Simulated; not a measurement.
# CuBiSO: from the listed structure to its properties

The task, for CuBiSO: find the equilibrium cell.

Program: an electronic-structure code. Level of theory: DFT PBE+D3(BJ), scalar-relativistic, plane waves, PAW. These are calculated values, not measurements.

## Step 1: The structure to begin with

Symmetry: P4/nmm, No. 129, tetragonal system. The conventional cell has a = 3.868 Å, b = 3.868 Å, c = 8.559 Å, α = 90.00°, β = 90.00°, γ = 90.00°. Cu (site symmetry -4m2) is surrounded by 4 S at 2.43 Å and 4 Cu at 2.74 Å. Bi (site symmetry 4mm) is surrounded by 4 O at 2.27 Å. S (site symmetry 4mm) is surrounded by 4 Cu at 2.43 Å. Around O (site symmetry -4m2) lie 4 Bi at 2.27 Å.

Structure file:

```cif
data_structure
_symmetry_space_group_name_H-M 'P4/nmm:1'
_symmetry_Int_Tables_number 129
_cell_length_a 3.8680
_cell_length_b 3.8680
_cell_length_c 8.5590
_cell_angle_alpha 90.000
_cell_angle_beta 90.000
_cell_angle_gamma 90.000
_cell_volume 128.05
loop_
_atom_site_label
_atom_site_type_symbol
_atom_site_symmetry_multiplicity
_atom_site_Wyckoff_symbol
_atom_site_fract_x
_atom_site_fract_y
_atom_site_fract_z
_atom_site_occupancy
Cu1 Cu 2 b 0.00000 0.00000 0.50000 1
Bi1 Bi 2 c 0.00000 0.50000 0.86018 1
S1 S 2 c 0.50000 0.00000 0.67282 1
O1 O 2 a 0.50000 0.50000 0.00000 1
```

(A quick probe on a coarse mesh, which set the mesh and smearing, is not shown.)

## Step 3: A loose first relaxation

input.yaml

```yaml
crystal:
  lattice:
    - [3.868, 0.0, 0.0]
    - [0.0, 3.868, 0.0]
    - [0.0, 0.0, 8.559]
  atoms:
    - { symbol: Cu, position: [0.0, 0.0, 0.5] }
    - { symbol: Cu, position: [0.5, 0.5, 0.5] }
    - { symbol: Bi, position: [0.0, 0.5, 0.860179] }
    - { symbol: Bi, position: [0.5, 0.0, 0.139821] }
    - { symbol: S, position: [0.5, 0.0, 0.672824] }
    - { symbol: S, position: [0.0, 0.5, 0.327176] }
    - { symbol: O, position: [0.5, 0.5, 0.0] }
    - { symbol: O, position: [0.0, 0.0, 0.0] }
basis:
  ecutwfc: 420
kpoints:
  mp_grid: { grid: [6, 6, 4] }
hamiltonian:
  xc: pbe
  dispersion: d3bj
scf:
  occupations: { method: gaussian, width: 0.1 }
output:
  forces: true
  stress: true
  eigenvalues: true
relax:
  adjacent_minimum: "off"
  f_tol: 0.05
  max_steps: 80
  cell: { stress_tol: 0.5 }
```

On the command line:

```sh
> dft run input.yaml --threads 2 --pin off --max-ram 5120MiB --backend cpu --events-out ev --progress --plain --runs-dir out
```

The session goes on with these runs: relaxing cell and atoms.

Q: Predict the outcome of this session. Wanted: relaxed cell; volume.

As calculated:

| quantity | value |
| --- | --- |
| relaxed cell | a = 3.855 Å, b = 3.855 Å, c = 8.475 Å, α = 90.00°, β = 90.00°, γ = 90.00° |
| space group (0.01 Å) | P4/nmm (No. 129) |
| volume | 15.75 Å³/atom |

In words: The cell shrank by 1.6 % in volume on relaxing. These runs have no spin-orbit coupling; with Bi it would split and shift bands.

Wall-clock times with 8 atoms in the input: PBE+D3(BJ) single point, 5.8 s; PBE+D3(BJ) cell relaxation (2 runs), 72 to 85 s each. They ran on 2 threads of Intel Xeon at 2.7 GHz. Each time covers all that its run computed. The hosts were shared with other jobs. The program was a development build.
